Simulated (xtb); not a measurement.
# GFN1-xTB run of CH3Cl2GaS (SMILES C[S][Ga]([Cl])[Cl])

What is the vertical ionisation energy of CH3Cl2GaS at GFN1-xTB? 

The calculation is run with xtb 6.7.1.

18 further runs of the same task are left out: 18 set aside as unsound or not needed.

### Step 1. The structure to begin with

CH3Cl2GaS has 8 atoms, charge 0, and is taken as a singlet. As SMILES, `C[S][Ga]([Cl])[Cl]`. The shape comes from GFN2-xTB, which is rough for such elements, and wasn't checked as a minimum.

Bond lengths: C1–S2 1.839 Å, S2–Ga3 2.245 Å, Ga3–Cl4 2.096 Å, Ga3–Cl5 2.108 Å, C1–H6 1.087 Å, C1–H7 1.087 Å, C1–H8 1.085 Å. Angles: C1–S2–Ga3 99.6°, S2–Ga3–Cl4 121.2°, S2–Ga3–Cl5 119.1°, Cl4–Ga3–Cl5 119.7°, S2–C1–H6 110.1°, S2–C1–H7 110.2°, S2–C1–H8 105.6°, H6–C1–H7 110.7°, H6–C1–H8 110.0°, H7–C1–H8 110.1°.

### Step 2. Energy and forces at GFN1-xTB

input.xyz

```xyz
8

C     -0.20991    -0.10234     1.43342
S      0.55294    -1.25697     0.22232
Ga     0.31485    -0.04256    -1.65121
Cl     0.96376    -0.76958    -3.50711
Cl    -0.57241     1.86522    -1.52962
H     -1.26191     0.04117     1.20138
H      0.31760     0.84802     1.43033
H     -0.10492    -0.58296     2.40049
```

Command:

```bash
xtb input.xyz --grad --gfn 1 > run.log
```

Log:

```text
* xtb version 6.7.1
[...]
          :  # basis functions                  50          :
[...]
          :  # electrons                        30          :
[...]
          :  Hamiltonian                  GFN1-xTB          :
[...]
          :  net charge                          0          :
          :  unpaired electrons                  0          :
[...]
   *** convergence criteria satisfied after 11 iterations ***
[...]
         ::                     SUMMARY                     ::
         :::::::::::::::::::::::::::::::::::::::::::::::::::::
         :: total energy             -17.416398911263 Eh    ::
         :: gradient norm              0.038697520416 Eh/a0 ::
         :: HOMO-LUMO gap              4.842909879648 eV    ::
         ::.................................................::
         :: SCC energy               -17.495875270218 Eh    ::
         :: -> electrostatic           0.006534828348 Eh    ::
         :: repulsion energy           0.083135716267 Eh    ::
         :: dispersion energy         -0.003659357311 Eh    ::
         :: halogen bond corr.         0.000000000000 Eh    ::
         :: add. restraining           0.000000000000 Eh    ::
         :: total charge               0.000000000000 e     ::
         :::::::::::::::::::::::::::::::::::::::::::::::::::::
[...]
        15        2.0000           -0.4189276             -11.3996 (HOMO)
        16                         -0.2409539              -6.5567 (LUMO)
[...]
     #   Z sym  total        # sym  WBO       # sym  WBO       # sym  WBO
 ---------------------------------------------------------------------------
     1   6 C    3.985 --     8 H    0.991     6 H    0.987     7 H    0.986
                             2 S    0.972
     2  16 S    2.343 --     3 Ga   1.153     1 C    0.972
     3  31 Ga   3.589 --     4 Cl   1.204     5 Cl   1.171     2 S    1.153
     4  17 Cl   1.380 --     3 Ga   1.204
     5  17 Cl   1.352 --     3 Ga   1.171
     6   1 H    1.011 --     1 C    0.987
     7   1 H    1.011 --     1 C    0.986
     8   1 H    1.009 --     1 C    0.991
 ---------------------------------------------------------------------------
[...]
          | TOTAL ENERGY              -17.416398911263 Eh   |
          | GRADIENT NORM               0.038697520416 Eh/α |
          | HOMO-LUMO GAP               4.842909879648 eV   |
           -------------------------------------------------
[...]
```

Standard error:

```text
normal termination of xtb
```

Wall time 0.042 s (1 thread of Intel Xeon Platinum 8375C at 2.90GHz (Ice Lake), shared host).

### Step 3. The doublet cation, same level

start.xyz

```xyz
8
start
C     -0.209910    -0.102340     1.433420
S      0.552940    -1.256970     0.222320
Ga     0.314850    -0.042560    -1.651210
Cl     0.963760    -0.769580    -3.507110
Cl    -0.572410     1.865220    -1.529620
H     -1.261910     0.041170     1.201380
H      0.317600     0.848020     1.430330
H     -0.104920    -0.582960     2.400490
```

Command:

```bash
xtb --grad --gfn 1 --chrg 1 -u 1 -- start.xyz > run.log 2> xtb.err
```

Log:

```text
* xtb version 6.7.1
[...]
          :  # basis functions                  50          :
[...]
          :  # electrons                        29          :
[...]
          :  Hamiltonian                  GFN1-xTB          :
[...]
          :  net charge                          1          :
          :  unpaired electrons                  1          :
[...]
   *** convergence criteria satisfied after 23 iterations ***
[...]
         ::                     SUMMARY                     ::
         :::::::::::::::::::::::::::::::::::::::::::::::::::::
         :: total energy             -16.884706658688 Eh    ::
         :: gradient norm              0.027686850773 Eh/a0 ::
         :: HOMO-LUMO gap              5.504001107963 eV    ::
         ::.................................................::
         :: SCC energy               -16.964183017643 Eh    ::
         :: -> electrostatic           0.095424605287 Eh    ::
         :: repulsion energy           0.083135716267 Eh    ::
         :: dispersion energy         -0.003659357311 Eh    ::
         :: halogen bond corr.         0.000000000000 Eh    ::
         :: add. restraining           0.000000000000 Eh    ::
         :: total charge               1.000000000000 e     ::
         :::::::::::::::::::::::::::::::::::::::::::::::::::::
[...]
        15        1.5231           -0.6320536             -17.1991 (HOMO)
        16                         -0.4297853             -11.6951 (LUMO)
[...]
     #   Z sym  total        # sym  WBO       # sym  WBO       # sym  WBO
 ---------------------------------------------------------------------------
     1   6 C    3.908 --     2 S    0.992     8 H    0.962     7 H    0.951
                             6 H    0.947
     2  16 S    1.994 --     1 C    0.992     3 Ga   0.842
     3  31 Ga   3.411 --     4 Cl   1.267     5 Cl   1.242     2 S    0.842
     4  17 Cl   1.482 --     3 Ga   1.267     5 Cl   0.116
     5  17 Cl   1.424 --     3 Ga   1.242     4 Cl   0.116
     6   1 H    0.974 --     1 C    0.947
     7   1 H    0.977 --     1 C    0.951
     8   1 H    0.979 --     1 C    0.962
 ---------------------------------------------------------------------------
[...]
          | TOTAL ENERGY              -16.884706658688 Eh   |
          | GRADIENT NORM               0.027686850773 Eh/α |
          | HOMO-LUMO GAP               5.504001107963 eV   |
           -------------------------------------------------
[...]
```

Standard error:

```text
normal termination of xtb
```

It took 0.042 s on 1 thread of Intel Xeon Platinum 8375C at 2.90GHz (Ice Lake), shared host.

### Step 4. Outcome

Level: GFN1-xTB.

| quantity | value |
| --- | --- |
| singlet CH3Cl2GaS: total energy | -17.41640 Eh |
| singlet CH3Cl2GaS: dipole moment | 2.12 D |
| singlet CH3Cl2GaS: HOMO energy | -11.40 eV |
| singlet CH3Cl2GaS: LUMO energy | -6.56 eV |
| singlet CH3Cl2GaS: HOMO–LUMO gap | 4.84 eV |
| singlet CH3Cl2GaS: dispersion energy | -9.61 kJ/mol |
| singlet CH3Cl2GaS: largest force on an atom | 1.467 eV/Å |
| doublet cation: total energy | -16.88471 Eh |
| doublet cation: HOMO energy (partly filled) | -17.20 eV |
| doublet cation: LUMO energy | -11.70 eV |
| doublet cation: dispersion energy | -9.61 kJ/mol |
| doublet cation: largest force on an atom | 0.989 eV/Å |
| vertical ionisation energy (to the doublet cation) | 14.468 eV |

The vertical ionisation energy comes to 14.47 eV (334 kcal/mol). The largest force (singlet CH3Cl2GaS) is 1.47 eV/Å: the shape isn't a stationary point for this species at this level. xTB total energies overstate such differences by several eV unless an empirical shift is taken off; none is applied here. Mulliken charges (singlet CH3Cl2GaS) run from -0.18 on Cl5 to +0.39 on Ga3. Mulliken charges (doublet cation) run from +0.01 on C1 to +0.52 on Ga3.
